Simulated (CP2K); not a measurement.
Crystal: NiMoIrPdW.

```xyz
5
Lattice="2.7662 0.0000 0.0000 -1.3831 2.3956 0.0000 0.0000 0.0000 11.0229" Properties=species:S:1:pos:R:3 pbc="T T T"
Ni    0.0000    1.5971    6.5820
Mo    0.0000    0.0000    4.5276
Pd    1.3831    0.7985    8.7654
Ir    1.3831    0.7985    2.2002
W     0.0000    1.5971   10.9936
```

The cell was built by a generator and needn't be a form met in nature.

Base run:

```yaml
Program: CP2K 2026.2
Functional: PBEsol
Potentials_or_basis: GTH_POTENTIALS Ni GTH-PBE-q18, Pd GTH-PBE-q18, Ir GTH-PBE-q17, W GTH-PBE-q14; POTENTIAL_UZH Mo GTH-PBE-q14; TZVP-MOLOPT-SR-GTH, TZVP-MOLOPT-PBE-GTH basis
Density_cutoff: 13606 eV
k_mesh: 11 × 11 × 3
Occupations: fermi-dirac, width 0.05 eV
Spin: collinear spin, ferromagnetic start
Starting_moments: "[1.0, 1.0, 0.0, 0.6, 0.0] μB"
```

Its results: pressure -8.7 GPa; largest force 0.234 eV/Å.

Q: The run is repeated on the same cell with these changes: functional from PBEsol to LDA. What comes out?

A: Pressure -13.4 GPa; largest force 0.180 eV/Å.

LDA binds more tightly than PBEsol, so the same cell stands under less pressure.

Caveats: the potentials were made for another functional, which shifts forces and pressure; the basis of atomic orbitals isn't converged, which shifts pressures, moduli and gaps.

Wall-clock times with 5 atoms in the input: LDA band structure, 14 min; PBEsol band structure, 18 min. They ran on 6 threads of Intel Xeon Platinum 8488C (Sapphire Rapids). Launch command: `OMP_NUM_THREADS=6 cp2k.psmp -i nimoirpdw_bands.inp -o nimoirpdw_bands.out`. This isn't a like-for-like benchmark. The hosts were shared with other jobs.
